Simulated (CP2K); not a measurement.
**SnI2 (SMILES [I][Sn][I]): GFN1-xTB**

What is the vertical ionisation energy of SnI2 at GFN1-xTB? 

The calculation is run with CP2K 2026.2.

2 further runs of the same task are left out: 1 that didn't finish, 1 set aside as unsound or not needed.

### 1 Starting point

SnI2 has 3 atoms, charge 0, and is taken as a singlet. As SMILES, `[I][Sn][I]`. The shape comes from GFN2-xTB, which is rough for such elements, and wasn't checked as a minimum.

Bond lengths: Sn1–I2 2.735 Å, Sn1–I3 2.735 Å. Angles: I2–Sn1–I3 103.2°.

### 2 The energy at GFN1-xTB

calc.inp

```
&FORCE_EVAL
  METHOD QUICKSTEP
  &DFT
    CHARGE 0
    MULTIPLICITY 1
    &QS
      METHOD XTB
      EPS_DEFAULT 1.0E-10
      &XTB
        GFN_TYPE TBLITE
        &TBLITE
          METHOD GFN1
        &END
        CHECK_ATOMIC_CHARGES F
      &END
    &END
    &POISSON
      PERIODIC NONE
      POISSON_SOLVER ANALYTIC
    &END
    &SCF
      SCF_GUESS ATOMIC
      EPS_SCF 1.0E-07
      MAX_SCF 150
      ADDED_MOS 8
      &DIAGONALIZATION
        ALGORITHM STANDARD
      &END
      &MIXING
        METHOD DIRECT_P_MIXING
        ALPHA 0.4
      &END
      &SMEAR ON
        METHOD FERMI_DIRAC
        ELECTRONIC_TEMPERATURE [K] 300
      &END
    &END
    &PRINT
      &MOMENTS
        PERIODIC F
        REFERENCE COM
        MAX_MOMENT 1
      &END
      &MO ON
        ENERGIES T
        OCCUPATION_NUMBERS T
        NDIGITS 6
        &EACH
          QS_SCF 0
        &END
        ADD_LAST NUMERIC
      &END
      &HIRSHFELD OFF
      &END
    &END
  &END
  &SUBSYS
    &CELL
      ABC [angstrom] 20.3 16 17.7
      PERIODIC NONE
    &END
    &COORD
      Sn    10.157055     7.989790     7.995750
      I     12.292615     7.976970     9.704250
      I      8.007385     8.023030     9.686320
    &END
  &END
&END
&GLOBAL
  PROJECT calc
  RUN_TYPE ENERGY
  PRINT_LEVEL MEDIUM
&END
```

On the command line:

```console
$ OMP_NUM_THREADS=1 cp2k.psmp -i calc.inp > calc.out 2>&1
```

Standard output:

```text
CP2K| version string:                                       CP2K version 2026.2
[...]
 GLOBAL| Method name                                                        CP2K
[...]
 GLOBAL| Run type                                                         ENERGY
[...]
                             - Atoms:                                          3
[...]
                             - Spherical basis functions:                     27
[...]
 Number of electrons:                                                         18
[...]
  *** SCF run converged in    13 steps ***
[...]
  Fermi energy:                                                -0.30750577575012
[...]
 TB_DIPOLE| Moment [Debye]          0.00709316      -0.00990041      -1.64754666
 TB_DIPOLE| Derivative [a.u.]       0.00000000       0.00000000       0.00000000
[...]
 ENERGY| Total FORCE_EVAL ( QS ) energy [hartree]            -10.498634316204704
[...]
```

Wall time 0.22 s (1 thread of Arm Neoverse V2, shared host).

### 3 The doublet cation at the same level

qs.inp

```
&GLOBAL
    PROJECT_NAME qs
    RUN_TYPE ENERGY
    PRINT_LEVEL MEDIUM
&END

&FORCE_EVAL
    METHOD QS
    &DFT
        CHARGE 1
        MULTIPLICITY 2
        SPIN_POLARIZED T
        &QS
            METHOD XTB
            EPS_DEFAULT 1.0E-10
            &XTB
                GFN_TYPE TBLITE
                &TBLITE
                    METHOD GFN1
                &END
                CHECK_ATOMIC_CHARGES F
            &END
        &END
        &POISSON
            PERIODIC NONE
            POISSON_SOLVER ANALYTIC
        &END
        &SCF
            SCF_GUESS ATOMIC
            EPS_SCF 1.0E-07
            MAX_SCF 150
            ADDED_MOS 8
            &DIAGONALIZATION
                ALGORITHM STANDARD
            &END
            &MIXING
                METHOD DIRECT_P_MIXING
                ALPHA 0.4
            &END
        &END
        &PRINT
            &MOMENTS
                PERIODIC F
                REFERENCE COM
                MAX_MOMENT 1
            &END
            &MO ON
                ENERGIES T
                OCCUPATION_NUMBERS T
                NDIGITS 6
                &EACH
                    QS_SCF 0
                &END
                ADD_LAST NUMERIC
            &END
            &HIRSHFELD OFF
            &END
        &END
    &END
    &SUBSYS
        &CELL
            ABC 20.3 16 17.7
            PERIODIC NONE
        &END
        &COORD
            Sn    10.157055     7.989790     7.995750
            I     12.292615     7.976970     9.704250
            I      8.007385     8.023030     9.686320
        &END
    &END
&END
```

On the command line:

```console
$ OMP_NUM_THREADS=1 cp2k.psmp -i qs.inp > qs.out 2>&1
```

Standard output:

```text
CP2K| version string:                                       CP2K version 2026.2
[...]
 GLOBAL| Method name                                                        CP2K
[...]
 GLOBAL| Run type                                                         ENERGY
[...]
                             - Atoms:                                          3
[...]
                             - Spherical basis functions:                     27
[...]
 Number of electrons:                                                          9
[...]
  *** SCF run converged in    12 steps ***
[...]
  Fermi energy:                                                -0.63646049768708
[...]
 TB_DIPOLE| Moment [Debye]          0.01001959      -0.01456313      -2.42422644
 TB_DIPOLE| Derivative [a.u.]       0.00000000       0.00000000       0.00000000
[...]
 ENERGY| Total FORCE_EVAL ( QS ) energy [hartree]             -9.985752754704382
[...]
```

Run time: 0.22 s. Hardware: 1 thread of Arm Neoverse V2, shared host.

### 4 What came out

At GFN1-xTB:

```
                                               quantity         value
                             singlet SnI2: total energy  -10.49863 Eh
singlet SnI2: dipole moment (from atomic charges alone)        1.65 D
                              singlet SnI2: HOMO energy     -10.63 eV
                              singlet SnI2: LUMO energy      -7.47 eV
                            singlet SnI2: HOMO–LUMO gap       3.15 eV
                           doublet cation: total energy   -9.98575 Eh
     doublet cation: HOMO energy (highest over α and β)     -17.37 eV
      doublet cation: LUMO energy (lowest over α and β)     -17.27 eV
     vertical ionisation energy (to the doublet cation)     13.956 eV
```

Removing an electron at fixed nuclei costs 13.96 eV (1347 kJ/mol). No empirical shift is applied, and without it xTB methods put this difference several eV too high. The dipole (singlet SnI2) comes from point charges on the atoms alone, without atomic dipoles, so it is partial.
